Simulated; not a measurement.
# Filling a jellium sphere with rs = 5.87 bohr, 15 to 21 electrons, part 3 of 3

a radial solver, non-relativistic spin-polarised Kohn-Sham, LDA (Slater exchange, Perdew-Wang correlation), spherically averaged shells.

**8. 21 electrons**

Next run: add 1f up. Settings:

```ini
kind = jellium
xc = PW
rs = 5.87  # bohr
electrons = 21
background = 21  # e
configuration = 1s2 1p6 1d10 2s2 1f(up 1, down 0)
```

From the run's result record (rounded, not every field):

```text
{
  "status": "converged",
  "energy_total [hartree]": -1.35897835,
  "energy_kinetic [hartree]": 0.6686561,
  "energy_external [hartree]": -32.60049,
  "energy_hartree [hartree]": 16.28265,
  "energy_xc [hartree]": -2.048286,
  "energy_background [hartree]": 16.33849,
  "orbitals [level, occupation, hartree, mean radius in bohr]": [
    ["1s up", 1, -0.119316, 10.7227],
    ["1p up", 3, -0.108208, 11.995],
    ["1d up", 5, -0.0923789, 12.9204],
    ["2s up", 1, -0.077658, 9.71304],
    ["1f up", 1, -0.0727267, 13.7212],
    ["1s down", 1, -0.118237, 10.6123],
    ["1p down", 3, -0.106869, 11.9491],
    ["1d down", 5, -0.0909062, 12.9064],
    ["2s down", 1, -0.0771018, 9.7668]
  ],
  "r2_mean [bohr^2]": 160.0577,
  "mag [bohr magneton]": 1,
  "err": 6.3e-10,
  "spill_out [electrons]": 2.229441
}
```

It took 0.14 s on 1 thread of Arm Neoverse N1, shared host; peak memory 0.23 GiB.

Next run: add 2p up. Changed: configuration = 1s2 1p6 1d10 2s2 2p(up 1, down 0).

Result:

```text
{
  "status": "converged",
  "energy_total [hartree]": -1.3400277,
  "energy_kinetic [hartree]": 0.6692129,
  "energy_external [hartree]": -32.56111,
  "energy_hartree [hartree]": 16.24607,
  "energy_xc [hartree]": -2.032702,
  "energy_background [hartree]": 16.33849,
  "orbitals [level, occupation, hartree, mean radius in bohr]": [
    ["1s up", 1, -0.120561, 10.8584],
    ["1p up", 3, -0.109766, 12.0407],
    ["1d up", 5, -0.0940613, 12.9516],
    ["2s up", 1, -0.077877, 9.87428],
    ["2p up", 1, -0.0553514, 11.946],
    ["1s down", 1, -0.11896, 11.0874],
    ["1p down", 3, -0.108678, 12.1455],
    ["1d down", 5, -0.0932718, 12.9906],
    ["2s down", 1, -0.0749883, 9.79087]
  ],
  "r2_mean [bohr^2]": 161.0872,
  "mag [bohr magneton]": 1,
  "err": 4.7e-10,
  "spill_out [electrons]": 2.418184
}
```

Next run: move 2s down to 1f up. Changed: configuration = 1s2 1p6 1d10 2s(up 1, down 0) 1f(up 2, down 0).

Result:

```text
{
  "status": "converged",
  "energy_total [hartree]": -1.35431571,
  "energy_kinetic [hartree]": 0.6845358,
  "energy_external [hartree]": -32.60454,
  "energy_hartree [hartree]": 16.28812,
  "energy_xc [hartree]": -2.060919,
  "energy_background [hartree]": 16.33849,
  "orbitals [level, occupation, hartree, mean radius in bohr]": [
    ["1s up", 1, -0.122505, 9.76955],
    ["1p up", 3, -0.10903, 11.7435],
    ["1d up", 5, -0.0924773, 12.8366],
    ["2s up", 1, -0.0860875, 9.61578],
    ["1f up", 2, -0.0725564, 13.6925],
    ["1s down", 1, -0.117459, 10.3001],
    ["1p down", 3, -0.105331, 11.7874],
    ["1d down", 5, -0.0889, 12.829]
  ],
  "r2_mean [bohr^2]": 159.9126,
  "mag [bohr magneton]": 3,
  "err": 1.9e-09,
  "spill_out [electrons]": 2.150642
}
```

Next run: move 2s down to 1f down. Changed: configuration = 1s2 1p6 1d10 2s(up 1, down 0) 1f(up 1, down 1).

Result:

```text
{
  "status": "converged",
  "energy_total [hartree]": -1.35224265,
  "energy_kinetic [hartree]": 0.684587,
  "energy_external [hartree]": -32.60294,
  "energy_hartree [hartree]": 16.28657,
  "energy_xc [hartree]": -2.058954,
  "energy_background [hartree]": 16.33849,
  "orbitals [level, occupation, hartree, mean radius in bohr]": [
    ["1s up", 1, -0.121819, 9.60228],
    ["1p up", 3, -0.107881, 11.6772],
    ["1d up", 5, -0.0911322, 12.8141],
    ["2s up", 1, -0.0856122, 9.72352],
    ["1f up", 1, -0.0711369, 13.6952],
    ["1s down", 1, -0.118549, 10.4297],
    ["1p down", 3, -0.106744, 11.8437],
    ["1d down", 5, -0.0904795, 12.8475],
    ["1f down", 1, -0.0705914, 13.6978]
  ],
  "r2_mean [bohr^2]": 159.9491,
  "mag [bohr magneton]": 1,
  "err": 1.6e-09,
  "spill_out [electrons]": 2.152883
}
```

The cation, at the same background. Changed: electrons = 20, configuration = 1s2 1p6 1d10 2s2.

Result:

```text
{
  "status": "converged",
  "energy_total [hartree]": -1.25813821,
  "energy_kinetic [hartree]": 0.6405178,
  "energy_external [hartree]": -31.34996,
  "energy_hartree [hartree]": 15.07137,
  "energy_xc [hartree]": -1.958551,
  "energy_background [hartree]": 16.33849,
  "orbitals [level, occupation, hartree, mean radius in bohr]": [
    ["1s up", 1, -0.176993, 10.641],
    ["1p up", 3, -0.165742, 11.8368],
    ["1d up", 5, -0.1495, 12.7149],
    ["2s up", 1, -0.133405, 9.47594],
    ["1s down", 1, -0.176993, 10.641],
    ["1p down", 3, -0.165742, 11.8368],
    ["1d down", 5, -0.1495, 12.7149],
    ["2s down", 1, -0.133405, 9.47594]
  ],
  "r2_mean [bohr^2]": 153.5653,
  "mag [bohr magneton]": 0,
  "err": 4.9e-11,
  "spill_out [electrons]": 1.722523
}
```

The anion, at the same background. Changed: electrons = 22, configuration = 1s2 1p6 1d10 2s2 1f(up 2, down 0).

Result:

```text
{
  "status": "converged",
  "energy_total [hartree]": -1.40417307,
  "energy_kinetic [hartree]": 0.6914883,
  "energy_external [hartree]": -33.80902,
  "energy_hartree [hartree]": 17.50929,
  "energy_xc [hartree]": -2.134421,
  "energy_background [hartree]": 16.33849,
  "orbitals [level, occupation, hartree, mean radius in bohr]": [
    ["1s up", 1, -0.0635128, 10.7782],
    ["1p up", 3, -0.0524895, 12.1426],
    ["1d up", 5, -0.0370267, 13.1302],
    ["2s up", 1, -0.0237355, 10.0163],
    ["1f up", 2, -0.0179873, 14.0029],
    ["1s down", 1, -0.0615369, 10.5474],
    ["1p down", 3, -0.0499783, 12.0477],
    ["1d down", 5, -0.0342514, 13.1048],
    ["2s down", 1, -0.0226554, 10.1365]
  ],
  "r2_mean [bohr^2]": 166.9767,
  "mag [bohr magneton]": 2,
  "err": 1.7e-09,
  "spill_out [electrons]": 2.841484
}
```

| candidate | configuration | above the lowest (eV) |
| --- | --- | --- |
| add 1f up | 1s2 1p6 1d10 2s2 1f(up 1, down 0) | lowest |
| add 2p up | 1s2 1p6 1d10 2s2 2p(up 1, down 0) | 0.516 |
| move 2s down to 1f up | 1s2 1p6 1d10 2s(up 1, down 0) 1f(up 2, down 0) | 0.127 |
| move 2s down to 1f down | 1s2 1p6 1d10 2s(up 1, down 0) 1f(up 1, down 1) | 0.183 |

Lowest: 1s2 1p6 1d10 2s2 1f(up 1, down 0).

From the same record, its empty bound levels (hartree) and its density (bohr, e/bohr³):

```text
empty: [["2p up", -0.05395], ["1g up", -0.049978], ["2d up", -0.030878], ["1f down", -0.071206], ["2p down", -0.053292], ["1g down", -0.048479], ["2d down", -0.030156]]
r: [0.5061, 1.778, 3.049, 4.321, 5.593, 6.864, 8.136, 9.407, 10.68, 11.95, 13.22, 14.49, 15.77, 17.04, 18.31, 19.58, 20.85, 22.12, 23.4, 24.67]
n: [0.001739, 0.001644, 0.001473, 0.001281, 0.001136, 0.001089, 0.001154, 0.00129, 0.00141, 0.001403, 0.001203, 0.0008539, 0.0004882, 0.0002308, 9.511e-05, 3.572e-05, 1.262e-05, 4.272e-06, 1.397e-06, 4.532e-07]
```

**9. The series side by side**

| N | configuration | unpaired | E/N (eV) | ionisation (eV) | affinity (eV) | second difference (eV) | spill-out (e) |
| --- | --- | --- | --- | --- | --- | --- | --- |
| 15 | 1s2 1p6 1d(up 5, down 2) | 3 | -1.724 | 2.98 | 1.31 | -0.083 | 1.69 |
| 16 | 1s2 1p6 1d(up 5, down 3) | 2 | -1.735 | 3.05 | 1.39 | -0.071 | 1.76 |
| 17 | 1s2 1p6 1d(up 5, down 4) | 1 | -1.748 | 3.10 | 1.47 | -0.061 | 1.83 |
| 18 | 1s2 1p6 1d10 | 0 | -1.763 | 3.15 | 1.36 | 0.131 | 1.89 |
| 19 | 1s2 1p6 1d10 2s(up 1, down 0) | 1 | -1.770 | 3.00 | 1.22 | 0.174 | 2.00 |
| 20 | 1s2 1p6 1d10 2s2 | 0 | -1.767 | 2.82 | 1.16 | 0.077 | 2.17 |
| 21 | 1s2 1p6 1d10 2s2 1f(up 1, down 0) | 1 | -1.761 | 2.74 | 1.23 | - | 2.23 |

The second difference is E(N+1) + E(N-1) - 2E(N) of neutral clusters.

Density of N = 21:

r (bohr), 1000 × density and a bar:
```
     0.51       1.74 ##############################
     2.41       1.57 ###########################
     4.32       1.28 ######################
     6.23       1.10 ###################
     8.14       1.15 ####################
    10.04       1.36 #######################
    11.95       1.40 ########################
    13.86       1.04 ##################
    15.77       0.49 ########
    17.67       0.15 ###
    19.58       0.04 #
    21.49       0.01 
    23.40       0.00 
    25.30       0.00
```

**10. Outcome**

This closing draws on all 3 parts.

| quantity | value |
| --- | --- |
| closed shells at N | 18 and 20 |
| largest second difference | 0.174 eV at N = 19 (of N = 15 to 20) |
| most unpaired electrons | 3 at N = 15 |
| ionisation energies | 2.74 to 3.15 eV |
| polarisability at N = 18 | 4384 bohr³ |
| configuration at N = 21 | 1s2 1p6 1d10 2s2 1f(up 1, down 0) |

Shells close at N = 18 and 20, but the largest second difference in range falls at N = 19, where exchange steadies a half-full shell. The largest moment in range is 3, first at N = 15: exchange favours parallel spins in open shells. The polarisability at N = 18 is 1.20 times the classical R³, since electrons spill past the background. The ions keep the filling of the neutral cluster, less or plus one electron, without a search of their own. Only a few candidates are tried at each count, so a lower state may have been missed.
